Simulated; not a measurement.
Debugging an atomisation energy of CH3BrSiTe, SMILES Br[SiH]1C[Te]1 (unnamed code's Python interface).

Notebook, run cell by cell (the value of a cell's last expression is shown):

```python
from collections import Counter

import dft as az
```

```python
def energy_of(molecule, charge=0, unpaired=0):
    calc = molecule.calculation().basis(gaussian="def2-SVP").correlation("MP2")
    if charge:
        calc = calc.charge(charge)
    if unpaired:
        calc = calc.spin("collinear", total=unpaired)
    report = calc.run(threads=1, backend="cpu").report()
    if report["published_state_doubts"]:
        print("  doubts:", report["published_state_doubts"])
    return report["free_energy_ev"]
```

```python
geometry = (
    az.Crystal.molecule()
    .atom("Br", (-2.4514, 0.612, 0.6744))
    .atom("Si", (-0.5833, 0.4861, -0.5095))
    .atom("C", (0.7173, -0.3336, 0.4248))
    .atom("Te", (0.2224, -1.9047, -0.8685))
    .atom("H", (-0.1247, 1.4902, -1.4959))
    .atom("H", (0.494, -0.4892, 1.5033))
    .atom("H", (1.787, 0.071, 0.2257))
)
```

```python
# unpaired electrons of the ground-state atoms
unpaired = {"Br": 1, "Si": 2, "C": 2, "Te": 2, "H": 1}
counts = Counter(site.symbol for site in geometry.cartesian_sites)
atom_energy = {s: energy_of(az.Crystal.molecule().atom(s, (0, 0, 0)), 0, unpaired[s]) for s in counts}
whole = energy_of(geometry, 0, 0)
for s, e in atom_energy.items():
    print(f"{s:2s} x{counts[s]}  {e:14.5f} eV")
print(f"CH3BrSiTe: {whole:.5f} eV")
split = sum(counts[s] * e for s, e in atom_energy.items()) - whole
print(f"atomisation energy (no zero-point term): {23.060548 * split:.1f} kcal/mol, {split / sum(counts.values()):.3f} eV an atom")
```

    Traceback (most recent call last):
      File "<cell 4>", line 4, in <module>
        atom_energy = {s: energy_of(az.Crystal.molecule().atom(s, (0, 0, 0)), 0, unpaired[s]) for s in counts}
                          ~~~~~~~~~^^^^^^^^^^^^^^^^^^^^^^^^^^^^^^^^^^^^^^^^^^^^^^^^^^^^^^^^^^
      File "<cell 2>", line 7, in energy_of
        report = calc.run(threads=1, backend="cpu").report()
    TypeError: 'dict' object is not callable

Why does it end like this?

The fault: report is a dict, not a method. The change:

```diff
--- before
+++ after
@@
         calc = calc.spin("collinear", total=unpaired)
-    report = calc.run(threads=1, backend="cpu").report()
+    report = calc.run(threads=1, backend="cpu").report
     if report["published_state_doubts"]:
```

Notebook, run cell by cell (the value of a cell's last expression is shown):

(earlier cells as before)

In [2]:
```python
def energy_of(molecule, charge=0, unpaired=0):
    calc = molecule.calculation().basis(gaussian="def2-SVP").correlation("MP2")
    if charge:
        calc = calc.charge(charge)
    if unpaired:
        calc = calc.spin("collinear", total=unpaired)
    report = calc.run(threads=1, backend="cpu").report
    if report["published_state_doubts"]:
        print("  doubts:", report["published_state_doubts"])
    return report["free_energy_ev"]
```

In [3]:
```python
geometry = (
    az.Crystal.molecule()
    .atom("Br", (-2.4514, 0.612, 0.6744))
    .atom("Si", (-0.5833, 0.4861, -0.5095))
    .atom("C", (0.7173, -0.3336, 0.4248))
    .atom("Te", (0.2224, -1.9047, -0.8685))
    .atom("H", (-0.1247, 1.4902, -1.4959))
    .atom("H", (0.494, -0.4892, 1.5033))
    .atom("H", (1.787, 0.071, 0.2257))
)
```

In [4]:
```python
# unpaired electrons of the ground-state atoms
unpaired = {"Br": 1, "Si": 2, "C": 2, "Te": 2, "H": 1}
counts = Counter(site.symbol for site in geometry.cartesian_sites)
atom_energy = {s: energy_of(az.Crystal.molecule().atom(s, (0, 0, 0)), 0, unpaired[s]) for s in counts}
whole = energy_of(geometry, 0, 0)
for s, e in atom_energy.items():
    print(f"{s:2s} x{counts[s]}  {e:14.5f} eV")
print(f"CH3BrSiTe: {whole:.5f} eV")
split = sum(counts[s] * e for s, e in atom_energy.items()) - whole
print(f"atomisation energy (no zero-point term): {23.060548 * split:.1f} kcal/mol, {split / sum(counts.values()):.3f} eV an atom")
```
```text
Br x1    -69995.54506 eV
Si x1     -7858.55633 eV
C  x1     -1025.74186 eV
Te x1     -7267.45784 eV
H  x3       -13.58606 eV
CH3BrSiTe: -86208.90533 eV
atomisation energy (no zero-point term): 480.7 kcal/mol, 2.978 eV an atom
```

Notes:
- Total energies depend on the basis set; only differences at equal settings carry meaning.
- The geometry is a force-field or estimated start, not a minimum of this method, and the basis set is short of its limit. All parts are taken at fixed geometry, without zero-point energy.
- def2 sets replace the cores of elements past krypton by effective core potentials.
- In double-zeta sets correlated atomisation energies come out some 10 to 15 % low.
- The spin-orbit lowering of heavy atoms is left out.
- Run time: 4.1 s on 1 thread of Arm Neoverse V1 (shared host), peak memory 0.29 GiB.
